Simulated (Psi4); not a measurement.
**PBE/def2-TZVP (density fitting, sweep point 4) run of C7H8OSi (SMILES C1=C[C@H]2C=C[Si@H](C=C2)O1)**

What is the vertical ionisation energy of C7H8OSi at PBE/def2-TZVP (density fitting, sweep point 4)? 

The results are computed with Psi4 1.11.

5 further runs of the same task are left out: 5 set aside as unsound or not needed.

## (1) The molecule

C7H8OSi has 17 atoms, charge 0, and is taken as a singlet. As SMILES, `C1=C[C@H]2C=C[Si@H](C=C2)O1`. The coordinates come from a GFN2-xTB relaxation.

Some bond lengths: C1–C2 1.327 Å, C2–C3 1.520 Å, C3–C4 1.510 Å, C4–C5 1.328 Å, C5–Si6 1.881 Å, Si6–C7 1.881 Å, C3–C8 1.510 Å, C7–C8 1.328 Å, C1–O9 1.347 Å, Si6–O9 1.655 Å, C1–H10 1.085 Å, C2–H11 1.079 Å, C3–H12 1.093 Å, C4–H13 1.084 Å, C5–H14 1.080 Å, Si6–H15 1.447 Å. Some angles: C1–C2–C3 126.8°, C2–C1–O9 127.9°, C2–C3–C4 108.9°, C2–C3–C8 108.9°, C4–C3–C8 113.4°, C3–C4–C5 122.1°, C4–C5–Si6 113.5°, C5–Si6–C7 99.1°, C5–Si6–O9 105.1°, C7–Si6–O9 105.1°.

## (2) A single-point energy at PBE/def2-TZVP (density fitting, sweep point 4)

job.dat reads:

```
memory 3300 MB

molecule {
  C     -0.712480    -1.787710     0.000000
  C     -1.463190    -0.692980     0.000000
  C     -0.974110     0.746540     0.000000
  C     -0.182880     0.993460     1.262520
  C      1.043590     0.513140     1.431360
  Si     1.636060    -0.553320     0.000000
  C      1.043590     0.513140    -1.431360
  C     -0.182880     0.993460    -1.262520
  O      0.632490    -1.869280     0.000000
  H     -1.174010    -2.769640     0.000000
  H     -2.533590    -0.830010     0.000000
  H     -1.852770     1.397450     0.000000
  H     -0.688340     1.569390     2.028920
  H      1.581610     0.700160     2.348370
  H      2.933610    -1.193370     0.000000
  H      1.581610     0.700160    -2.348370
  H     -0.688340     1.569390    -2.028920
  units angstrom
  symmetry c1
}

set {
  reference            rks
  puream               true
  scf_type             df
  dft_radial_points    50
  dft_spherical_points 194
}

e, wfn = energy('pbe/def2-TZVP', return_wfn=True)
```

Started as:

```
psi4 job.dat job.out -n 1
```

job.out:

```text
[...]
  Running in c1 symmetry.
[...]
  Nuclear repulsion =  520.892739533464123
[...]
  Multiplicity = 1
[...]
  Nalpha       = 36
  Nbeta        = 36
[...]
    Number of basis functions: 333
[...]
   @DF-RKS iter   1:  -634.76337262064874    7.39225e-01   4.26347e-03 ADIIS/DIIS
[...]
   @DF-RKS iter  11:  -635.79609544598122   -1.29530e-07   3.90449e-07 DIIS
[...]
    Orbital Energies [Eh]
    ---------------------
    Doubly Occupied:
       1A    -65.408873     2A    -18.765153     3A     -9.929420
       4A     -9.903742     5A     -9.894261     6A     -9.894254
       7A     -9.877638     8A     -9.867344     9A     -9.867344
      10A     -5.054786    11A     -3.466753    12A     -3.463813
      13A     -3.463466    14A     -0.956173    15A     -0.767676
      16A     -0.685662    17A     -0.682188    18A     -0.615076
      19A     -0.561092    20A     -0.512076    21A     -0.478657
      22A     -0.461905    23A     -0.451760    24A     -0.414066
      25A     -0.400333    26A     -0.378849    27A     -0.367301
      28A     -0.360932    29A     -0.339065    30A     -0.326560
      31A     -0.303876    32A     -0.274526    33A     -0.266601
      34A     -0.241641    35A     -0.231534    36A     -0.191468
[...]
  @DF-RKS Final Energy:  -635.79609544598122
   => Energetics <=
    Nuclear Repulsion Energy =            520.8927395334641233
    One-Electron Energy =               -1905.1827308760171036
    Two-Electron Energy =                 818.5371536603488494
    DFT Exchange-Correlation Energy =     -70.0432577637769782
    Empirical Dispersion Energy =           0.0000000000000000
    VV10 Nonlocal Energy =                  0.0000000000000000
    Total Energy =                       -635.7960954459812228
[...]
 Multipole Moments:
 ------------------------------------------------------------------------------------
     Multipole            Electronic (a.u.)      Nuclear  (a.u.)        Total (a.u.)
 ------------------------------------------------------------------------------------
 L = 1.  Multiply by 2.5417464519 to convert [e a0] to [Debye]
 Dipole X            :          2.6088034           -2.8459419           -0.2371385
 Dipole Y            :         -2.2448835            2.6487143            0.4038308
 Dipole Z            :          0.0000000            0.0000000            0.0000000
 Magnitude           :                                                    0.4683097
[...]
```

Run time: 47 s. Hardware: 1 thread of Intel Xeon Platinum 8259CL at 2.50GHz (Skylake/Cascade Lake), shared host; peak memory 2.1 GiB.

## (3) The doublet cation, same level

input.inp reads:

```
memory 3300 MB

molecule mol {
  1 2
  C     -0.712480    -1.787710     0.000000
  C     -1.463190    -0.692980     0.000000
  C     -0.974110     0.746540     0.000000
  C     -0.182880     0.993460     1.262520
  C      1.043590     0.513140     1.431360
  Si     1.636060    -0.553320     0.000000
  C      1.043590     0.513140    -1.431360
  C     -0.182880     0.993460    -1.262520
  O      0.632490    -1.869280     0.000000
  H     -1.174010    -2.769640     0.000000
  H     -2.533590    -0.830010     0.000000
  H     -1.852770     1.397450     0.000000
  H     -0.688340     1.569390     2.028920
  H      1.581610     0.700160     2.348370
  H      2.933610    -1.193370     0.000000
  H      1.581610     0.700160    -2.348370
  H     -0.688340     1.569390    -2.028920
  symmetry c1
}

set basis def2-TZVP
set reference uks
set puream true
set scf_type df
set dft_radial_points 50
set dft_spherical_points 194
set maxiter 100

e, wfn = energy("pbe", return_wfn=True)
print_variables()
```

Started as:

```
psi4 -n 1 input.inp input.out
```

input.out:

```text
[...]
  Running in c1 symmetry.
[...]
  Nuclear repulsion =  520.892739533464123
[...]
  Multiplicity = 2
[...]
  Nalpha       = 36
  Nbeta        = 35
[...]
    Number of basis functions: 333
[...]
   @DF-UKS iter   1:  -634.72057496585194    7.82023e-01   3.73224e-03 ADIIS/DIIS
[...]
   @DF-UKS iter  12:  -635.50543220921531   -7.86815e-07   9.07110e-07 DIIS
[...]
   @S^2 Observed:                7.520602578E-01
[...]
    Orbital Energies [Eh]
    ---------------------
    Alpha Occupied:
       1A    -65.599072     2A    -18.991975     3A    -10.159799
       4A    -10.114185     5A    -10.098745     6A    -10.084382
       7A    -10.084375     8A    -10.062428     9A    -10.062428
      10A     -5.245825    11A     -3.658249    12A     -3.655333
      13A     -3.653410    14A     -1.176389    15A     -0.968486
      16A     -0.903786    17A     -0.871797    18A     -0.814058
      19A     -0.767252    20A     -0.699209    21A     -0.675378
      22A     -0.661464    23A     -0.649296    24A     -0.610584
      25A     -0.600405    26A     -0.573024    27A     -0.564683
      28A     -0.548125    29A     -0.543088    30A     -0.520137
      31A     -0.492352    32A     -0.470827    33A     -0.467907
      34A     -0.434475    35A     -0.421518    36A     -0.408798
[...]
  @DF-UKS Final Energy:  -635.50543220921531
   => Energetics <=
    Nuclear Repulsion Energy =            520.8927395334641233
    One-Electron Energy =               -1890.9857345829352653
    Two-Electron Energy =                 804.3149135896162534
    DFT Exchange-Correlation Energy =     -69.7273507493605820
    Empirical Dispersion Energy =           0.0000000000000000
    VV10 Nonlocal Energy =                  0.0000000000000000
    Total Energy =                       -635.5054322092153143
[...]
 Multipole Moments:
 ------------------------------------------------------------------------------------
     Multipole            Electronic (a.u.)      Nuclear  (a.u.)        Total (a.u.)
 ------------------------------------------------------------------------------------
 L = 1.  Multiply by 2.5417464519 to convert [e a0] to [Debye]
 Dipole X            :          2.0387290           -2.8459419           -0.8072130
 Dipole Y            :         -2.4104369            2.6487143            0.2382774
 Dipole Z            :         -0.0000000            0.0000000           -0.0000000
 Magnitude           :                                                    0.8416466
[...]
```

It took 89 s on 1 thread of Intel Xeon Platinum 8259CL at 2.50GHz (Skylake/Cascade Lake), shared host; peak memory 2.1 GiB.

## (4) Results

At PBE/def2-TZVP (density fitting, sweep point 4):

```
                                          quantity          value
                     singlet C7H8OSi: total energy  -635.79610 Eh
                    singlet C7H8OSi: dipole moment         1.19 D
                      singlet C7H8OSi: HOMO energy       -5.21 eV
                      singlet C7H8OSi: LUMO energy       -1.91 eV
                    singlet C7H8OSi: HOMO–LUMO gap        3.30 eV
                      doublet cation: total energy  -635.50543 Eh
doublet cation: HOMO energy (highest over α and β)      -11.12 eV
 doublet cation: LUMO energy (lowest over α and β)      -10.58 eV
                              doublet cation: ⟨S²⟩          0.752
vertical ionisation energy (to the doublet cation)       7.909 eV
```

Removing an electron at fixed nuclei costs 7.91 eV (182 kcal/mol). The negative HOMO energy of the first species, 5.21 eV, lies 2.70 eV below that difference.
